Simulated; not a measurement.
# SbAs4Pd3S4: a short molecular-dynamics run

What does SbAs4Pd3S4 do over 20 steps of 1.5 fs under a Langevin thermostat and barostat at 2000 K and 0 GPa? The cell is a defect cell of 12 atoms, taken as it stands, without a relaxation.

Program: an electronic-structure code. Level of theory: DFT PBE, plane waves, PAW, scalar-relativistic, no spin polarisation. These are calculated values, not measurements.

## 1. The system as given

The cell holds 12 atoms (As4Pd3S4Sb): a = 6.326 Å, b = 6.043 Å, c = 6.064 Å, α = 90.92°, β = 89.68°, γ = 91.66°.

Structure file:

```xyz
12
Lattice="6.3257 -0.0895 0.0168 -0.0895 6.0422 -0.0486 0.0168 -0.0486 6.0637" Properties=species:S:1:pos:R:3 pbc="T T T"
Pd    0.0696    5.9245    5.6734
Sb    3.0277    5.9321    2.8440
Pd    3.5899    2.7806    5.9694
Pd    0.0984    2.8127    2.7610
As    3.5644    3.7090    3.8134
As    5.6569    2.1802    0.5542
As    0.7299    5.4815    2.1681
As    2.6141    0.8462    5.3055
S     2.6455    2.5054    2.3073
S     0.3885    3.9997    5.4094
S     5.6518    0.5153    3.4767
S     3.7794    5.0748    0.4077
```

## 2. The run

input.yaml reads:

```yaml
crystal:
  lattice:
    - [6.325749, -0.089469, 0.016823]
    - [-0.089469, 6.042188, -0.048646]
    - [0.016823, -0.048646, 6.063661]
  atoms:
    - { symbol: Pd, position: [0.022473, 0.988452, 0.9435] }
    - { symbol: Sb, position: [0.491415, 0.992889, 0.475632] }
    - { symbol: Pd, position: [0.571619, 0.476605, 0.986685] }
    - { symbol: Pd, position: [0.020973, 0.469522, 0.459038] }
    - { symbol: As, position: [0.570674, 0.627385, 0.632351] }
    - { symbol: As, position: [0.899318, 0.374889, 0.091908] }
    - { symbol: As, position: [0.127312, 0.91202, 0.364522] }
    - { symbol: As, position: [0.413087, 0.153211, 0.875053] }
    - { symbol: S, position: [0.423191, 0.424003, 0.382746] }
    - { symbol: S, position: [0.068502, 0.670201, 0.897293] }
    - { symbol: S, position: [0.893391, 0.103118, 0.571719] }
    - { symbol: S, position: [0.609287, 0.849497, 0.072367] }
kpoints:
  mp_grid: { grid: [3, 3, 3] }
magnetization:
  spin_polarized: false
scf:
  occupations: { method: fermi_dirac, width: 0.05 }
hamiltonian:
  pseudopotentials: { kind: paw }
  xc: pbe
basis:
  ecutwfc: 420
md:
  timestep: 1.5
  n_steps: 20
  ensemble: npt_langevin
  temperature: 2000.0
  initial_velocities: maxwell_boltzmann
  seed: 838809
  pressure: 0.0
```

The run is started by

```bash
> dft run input.yaml --threads 2 --pin off --max-ram 2560MiB --backend cpu --events-out ev --progress --plain --runs-dir out
```

The log of the run, shortened:

```text
Warning: md: disabling space-group detection — thermal motion breaks the input geometry's symmetry, so no spatial operation reduces the k-mesh or symmetrises the density; time reversal is kept, so that k and −k are solved as one point where they differ and the mesh holds both, and exact [...]
Warning: RAYON_NUM_THREADS=2 ignored (pool sized by the plan → 2); use --threads N
[...]
Pseudopotentials: kind: paw
Pseudopotential: Pd, paw, valence charge 18, recommended cutoff 420 eV (normal), Pd.paw
Pseudopotential: Sb, paw, valence charge 15, recommended cutoff 420 eV (normal), Sb.paw
Pseudopotential: As, paw, valence charge 15, recommended cutoff 420 eV (normal), As.paw
Pseudopotential: S, paw, valence charge 6, recommended cutoff 420 eV (normal), S.paw
Functional definition: PBE
[...]
Crystal: 12 atoms, lattice volume = 231.696 Å³
Basis set: ecut = 420 eV (smoothed over ±3.0 %; plane waves to 437.0 eV, density to 1747.9 eV), 4811 PW (Γ), exchange–correlation on 90×90×90 points (8 copies of the dense FFT grid, shifted against one another)
Bands: 92, of which v1, the nominal top of the filled ones, is band 77 counted from 1 (76 counted from 0)
Symmetry: 1 space group operations
k-points: 14 of 27 (time reversal used)
[...]
SCF iter   1: F=—  HF=-50433.980270 eV  |F-HF|=—  |Δ(HF+E_count)|=         —  Δρ=5.45e-3  dr2=8.91e-2  ethr=1.77e-3  ⟨swp⟩=6.1  Hψ=4882  notcnv=0  defer=9
[...]
md step     0: t =     0.00 fs  T =  1833.3 K  F+E_penalty+E_count = -50433.96647543 eV  E_kin = 2.843720 eV  conserved = -50432.06125674 eV  P_inst = 12.6563 GPa  V = 231.6963 Å³  selection 1  (10 SCF iters)
[...]
md step     1: t =     1.50 fs  T =  1805.5 K  F+E_penalty+E_count = -50433.86941000 eV  E_kin = 2.800612 eV  conserved = -50432.06039733 eV  P_inst = 12.9535 GPa  V = 231.6743 Å³  selection 1  (9 SCF iters)
[...]
SCF iter   2: F=—  HF=-50433.829934 eV  |F-HF|=—  |Δ(HF+E_count)|=   6.04e-4  Δρ=8.48e-4  dr2=2.00e-3  ethr=4.00e-6  ⟨swp⟩=1.0  Hψ=1288  notcnv=0
```

## 3. More of the same log

The log, continued, shortened:

```text
SCF iter   3: F=—  HF=-50433.829655 eV  |F-HF|=—  |Δ(HF+E_count)|=   2.78e-4  Δρ=1.47e-4  dr2=1.89e-4  ethr=1.31e-6  ⟨swp⟩=1.0  Hψ=1288  notcnv=0
[...]
md step     2: t =     3.00 fs  T =  1683.6 K  F+E_penalty+E_count = -50433.82957642 eV  E_kin = 2.611491 eV  conserved = -50432.06010699 eV  P_inst = 13.0903 GPa  V = 231.6417 Å³  selection 1  (8 SCF iters)
[...]
md step     6: t =     9.00 fs  T =  1963.1 K  F+E_penalty+E_count = -50434.30927517 eV  E_kin = 3.044962 eV  conserved = -50432.06327097 eV  P_inst = 12.6878 GPa  V = 232.2263 Å³  selection 1  (7 SCF iters)
[...]
md step    10: t =    15.00 fs  T =  2519.2 K  F+E_penalty+E_count = -50435.15284994 eV  E_kin = 3.907617 eV  conserved = -50432.06682041 eV  P_inst = 11.0783 GPa  V = 234.5000 Å³  selection 1  (9 SCF iters)
[...]
  atom   4  Pd    -4.38205474     1.02869930     1.57653138
  atom   5  As     0.57090152    -0.13570641    -1.13880408
  atom   6  As    -0.38803203    -1.65321785     1.22839967
  atom   7  As    -1.11910060    -0.19633633     0.47150161
  atom   8  As     0.02443993    -1.56777942     0.31510882
[...]
--- Stress (GPa, compression-positive) ---
        6.659857       1.208451      -1.107034
        1.208451       1.968052       0.102690
       -1.107034       0.102690       3.177019
  P = ⅓ Tr σ = 3.9350 GPa (39.350 kbar)
--- MD trajectory: 20 steps, t = 0.0 → 30.0 fs ---
  final state: T = 3165.7 K   F+E_penalty+E_count = -50435.99132733 eV   E_kin = 4.910327 eV
  conserved energy: peak-to-peak 6.713e-3 eV (5.595e-4 eV/atom) over 30.0 fs
  cell: V = 245.5521 Å³ at the end; means of 21 rows, the approach among them: V = 236.1642 Å³, P_inst = 10.4620 GPa
  mean static stress (GPa): xx 9.0908  yy 9.9794  zz 7.3918  yz 2.2862  xz 2.5161  xy 0.8864
  the result is of one more SCF, on plane waves selected at the last cell: its energy does not rank with the rows'
```

Wall time 11 min (2 threads of Arm Neoverse N1, shared host); peak memory 0.98 GiB.

## 4. Frames and traces

The trajectory, every 2 steps (energies from step 0); msd is the mean square displacement from the start, the centre of mass held:

```csv
time (fs),T (K),potential energy change (meV/atom),conserved energy change (meV/atom),volume (Å³/atom),pressure (GPa),msd S (Å²),msd As (Å²),msd Sb (Å²),msd Pd (Å²)
0.0,1833,0.0,0.00,19.31,12.7,0.000,0.000,0.000,0.000
3.0,1684,11.4,0.10,19.30,13.1,0.002,0.000,0.000,0.000
6.0,1805,-0.4,-0.02,19.31,13.1,0.010,0.001,0.000,0.000
9.0,1963,-28.6,-0.17,19.35,12.7,0.022,0.003,0.001,0.001
12.0,2237,-65.2,-0.35,19.43,11.9,0.039,0.005,0.002,0.002
15.0,2519,-98.9,-0.46,19.54,11.1,0.063,0.008,0.003,0.002
18.0,2633,-124.4,-0.44,19.70,10.0,0.091,0.011,0.005,0.004
21.0,2757,-140.0,-0.41,19.88,9.0,0.123,0.016,0.007,0.005
24.0,2563,-152.4,-0.22,20.06,7.8,0.155,0.022,0.010,0.007
27.0,2765,-163.8,-0.24,20.25,6.9,0.185,0.029,0.013,0.010
30.0,3166,-168.7,-0.27,20.46,6.1,0.218,0.038,0.016,0.013
```

time (fs), T (K) and a bar:
```
      0.0       1833 ####
      1.5       1806 ####
      3.0       1684 #
      4.5       1625 
      6.0       1805 ###
      7.5       1837 ####
      9.0       1963 #######
     10.5       2181 ###########
     12.0       2237 ############
     13.5       2436 ################
     15.0       2519 #################
     16.5       2405 ###############
     18.0       2633 ####################
     19.5       2688 #####################
     21.0       2757 ######################
     22.5       2636 ####################
     24.0       2563 ##################
     25.5       2727 #####################
     27.0       2765 ######################
     28.5       3012 ###########################
     30.0       3166 ##############################
```

Pair distribution over the second half of the run:

```csv
r (Å),g As–As,g As–S,g S–S
0.68,0.00,0.00,0.00
0.84,0.00,0.00,0.00
1.00,0.00,0.00,0.00
1.16,0.00,0.00,0.00
1.32,0.00,0.00,0.00
1.48,0.00,0.00,0.00
1.64,0.00,0.00,0.00
1.80,0.00,0.00,0.00
1.96,0.00,0.57,0.00
2.12,0.00,1.97,0.00
2.28,0.00,0.98,0.00
2.44,0.00,1.87,0.00
2.60,0.00,0.37,0.00
2.76,0.00,0.00,0.00
2.92,0.00,0.00,0.00
```

First peaks of g(r), and the mean number of second-named atoms round a first-named one up to the next minimum:

```csv
pair,peak (Å),height,minimum (Å),neighbours
As–S,2.12,2.0,2.68,1.0
```

## 5. Positions and forces

Positions (Å) and forces (eV/Å):

```xyz
12
Lattice="6.325 -0.089 0.017 -0.089 6.042 -0.049 0.017 -0.049 6.063" Properties=species:S:1:pos:R:3:forces:R:3 pbc="T T T" time_fs=3.0 T=1684 dE=0.1369
Pd    0.068    5.923    5.658   -1.051    7.384    2.085
Sb    3.037    5.933    2.849    1.753    1.979   -0.295
Pd    3.590    2.783    5.975   -2.032    0.871    0.861
Pd    0.108    2.817    2.763   -0.247    1.043    0.768
As    3.569    3.688    3.803    2.404   -0.992    0.384
As    5.657    2.177    0.561    2.322    0.138    0.046
As    0.741    5.480    2.153   -3.376   -1.748   -1.315
As    2.598    0.857    5.306   -0.830   -2.278    0.804
S     2.617    2.549    2.321   -1.792   -1.077   -1.301
S     0.359    4.006    5.428    1.776   -8.510   -1.886
S     5.677    0.495    3.532    1.127    0.821    0.128
S     3.747    5.060    0.393   -0.053    2.368   -0.280
12
Lattice="6.328 -0.089 0.017 -0.089 6.044 -0.049 0.017 -0.049 6.066" Properties=species:S:1:pos:R:3:forces:R:3 pbc="T T T" time_fs=7.5 T=1837 dE=-0.1539
Pd    0.066    5.939    5.650   -0.597    6.007    2.302
Sb    3.051    5.939    2.861    1.765    1.936   -0.225
Pd    3.589    2.785    5.987   -1.956    0.737    0.762
Pd    0.121    2.827    2.768   -0.355    0.985    0.820
As    3.576    3.664    3.793    2.800   -0.372    0.899
As    5.666    2.174    0.567    1.967    0.056    0.203
As    0.755    5.484    2.134   -3.356   -1.542   -1.054
As    2.575    0.869    5.316   -0.714   -2.341    0.752
S     2.571    2.611    2.344   -2.014   -1.751   -1.853
S     0.320    3.971    5.454    1.614   -7.086   -1.790
S     5.721    0.473    3.621    0.892    0.877   -0.679
S     3.691    5.058    0.380   -0.046    2.494   -0.137
12
Lattice="6.339 -0.090 0.017 -0.090 6.055 -0.049 0.017 -0.049 6.077" Properties=species:S:1:pos:R:3:forces:R:3 pbc="T T T" time_fs=12.0 T=2237 dE=-0.7830
Pd    0.061    5.971    5.657   -0.044    3.454    2.684
Sb    3.072    5.953    2.879    1.505    1.792   -0.194
Pd    3.596    2.791    6.002   -1.903    0.729    0.673
Pd    0.136    2.838    2.778   -0.624    0.988    0.893
As    3.592    3.642    3.787    2.992    0.010    1.081
As    5.681    2.171    0.578    1.525   -0.222    0.395
As    0.750    5.489    2.121   -2.942   -1.307   -0.726
As    2.554    0.882    5.337   -0.565   -2.380    0.673
S     2.495    2.676    2.365   -1.830   -2.125   -2.104
S     0.290    3.898    5.477    1.422   -4.320   -1.685
S     5.782    0.459    3.700    0.471    0.963   -1.584
S     3.652    5.072    0.374   -0.007    2.418   -0.106
12
Lattice="6.351 -0.090 0.017 -0.090 6.066 -0.049 0.017 -0.049 6.088" Properties=species:S:1:pos:R:3:forces:R:3 pbc="T T T" time_fs=15.0 T=2519 dE=-1.1864
Pd    0.053    5.999    5.669    0.298    1.843    3.016
Sb    3.087    5.966    2.892    1.294    1.618   -0.152
Pd    3.605    2.801    6.016   -1.890    0.676    0.633
Pd    0.145    2.846    2.786   -0.940    1.003    0.969
As    3.611    3.624    3.788    2.826    0.073    0.782
As    5.696    2.170    0.586    1.116   -0.555    0.586
As    0.742    5.494    2.113   -2.620   -1.134   -0.456
As    2.542    0.890    5.357   -0.447   -2.355    0.604
S     2.435    2.713    2.370   -1.263   -2.082   -1.921
S     0.273    3.832    5.493    1.416   -2.414   -1.721
S     5.821    0.455    3.750    0.184    1.006   -2.246
S     3.632    5.091    0.368    0.026    2.321   -0.094
12
Lattice="6.368 -0.090 0.017 -0.090 6.082 -0.049 0.017 -0.049 6.104" Properties=species:S:1:pos:R:3:forces:R:3 pbc="T T T" time_fs=18.0 T=2633 dE=-1.4923
Pd    0.045    6.031    5.689    0.537    0.689    3.260
Sb    3.105    5.983    2.904    1.035    1.418   -0.067
Pd    3.613    2.815    6.035   -1.854    0.640    0.618
Pd    0.154    2.854    2.799   -1.410    1.015    1.035
As    3.633    3.608    3.795    2.429    0.023    0.269
As    5.714    2.171    0.595    0.637   -0.974    0.848
As    0.731    5.501    2.106   -2.270   -0.960   -0.170
As    2.531    0.896    5.385   -0.300   -2.270    0.516
S     2.374    2.750    2.366   -0.339   -1.887   -1.541
S     0.254    3.766    5.512    1.509   -0.826   -1.862
S     5.857    0.457    3.792   -0.037    1.004   -2.767
S     3.614    5.121    0.370    0.064    2.128   -0.138
12
Lattice="6.397 -0.090 0.017 -0.090 6.111 -0.049 0.017 -0.049 6.132" Properties=species:S:1:pos:R:3:forces:R:3 pbc="T T T" time_fs=22.5 T=2636 dE=-1.7532
Pd    0.037    6.083    5.727    0.650   -0.277    3.146
Sb    3.136    6.010    2.924    0.645    1.088    0.030
Pd    3.624    2.842    6.071   -1.803    0.600    0.535
Pd    0.170    2.872    2.819   -2.500    1.045    1.200
As    3.679    3.584    3.804    1.623   -0.115   -0.545
As    5.735    2.167    0.609    0.039   -1.570    1.231
As    0.712    5.507    2.095   -1.775   -0.694    0.165
As    2.522    0.903    5.431   -0.151   -2.120    0.401
S     2.279    2.794    2.345    1.598   -1.500   -0.956
S     0.219    3.667    5.517    1.686    0.921   -2.079
S     5.903    0.479    3.827   -0.146    0.768   -2.923
S     3.580    5.167    0.383    0.133    1.854   -0.206
12
Lattice="6.427 -0.091 0.017 -0.091 6.139 -0.049 0.017 -0.049 6.161" Properties=species:S:1:pos:R:3:forces:R:3 pbc="T T T" time_fs=27.0 T=2765 dE=-1.9651
Pd    0.034    6.135    5.777    0.497   -0.579    2.434
Sb    3.164    6.036    2.943    0.309    0.791    0.095
Pd    3.632    2.872    6.103   -1.727    0.591    0.427
Pd    0.175    2.902    2.841   -3.589    1.042    1.397
As    3.733    3.560    3.806    0.969   -0.148   -0.991
As    5.744    2.153    0.629   -0.294   -1.764    1.352
As    0.691    5.500    2.086   -1.365   -0.419    0.375
As    2.519    0.899    5.478   -0.070   -1.856    0.322
S     2.204    2.820    2.323    3.326   -1.247   -0.743
S     0.194    3.581    5.511    1.713    1.803   -2.060
S     5.935    0.511    3.827   -0.010    0.319   -2.333
S     3.546    5.226    0.396    0.241    1.469   -0.276
12
Lattice="6.449 -0.091 0.017 -0.091 6.160 -0.050 0.017 -0.050 6.182" Properties=species:S:1:pos:R:3:forces:R:3 pbc="T T T" time_fs=30.0 T=3166 dE=-2.0249
Pd    0.038    6.174    5.816    0.336   -0.656    1.896
Sb    3.183    6.056    2.959    0.116    0.586    0.117
Pd    3.642    2.894    6.125   -1.684    0.519    0.324
Pd    0.171    2.927    2.859   -4.382    1.029    1.577
As    3.775    3.546    3.806    0.571   -0.136   -1.139
As    5.752    2.143    0.645   -0.388   -1.653    1.228
As    0.674    5.489    2.083   -1.119   -0.196    0.471
As    2.516    0.891    5.511    0.024   -1.568    0.315
S     2.152    2.834    2.311    4.491   -1.144   -0.776
S     0.182    3.535    5.505    1.605    2.017   -1.853
S     5.951    0.532    3.821    0.110   -0.002   -1.840
S     3.522    5.266    0.409    0.319    1.204   -0.322
```

## 6. What came out

```
                              quantity                                     value
                                length                        20 steps of 1.5 fs
      temperature, first and last step                           1833 and 3166 K
              temperature, second half          mean 2716 K, from 2405 to 3166 K
         potential energy, second half              -142 meV/atom from the start
largest change of the conserved energy                             0.46 meV/atom
           volume, first and last step                   19.31 and 20.46 Å³/atom
 mean square displacement, second half  S 0.139, As 0.020, Sb 0.009, Pd 0.007 Å²
```

**Reading.** Against a set 2000 K the second half averages 2716 K, going from 2519 to 3166 K over that half. The conserved energy strays from its start by at most 0.46 meV/atom, 0.2 % of the mean kinetic energy, which is good for a step of 1.5 fs. The farthest move is 0.59 Å, and the typical spacing of atoms 2.3 Å: no atom has changed site so far. The volume changes by +6.0 % from first to last step, and is still moving at the end, so it is no equilibrium value. Averages from a run of 30 fs with 12 atoms are rough.
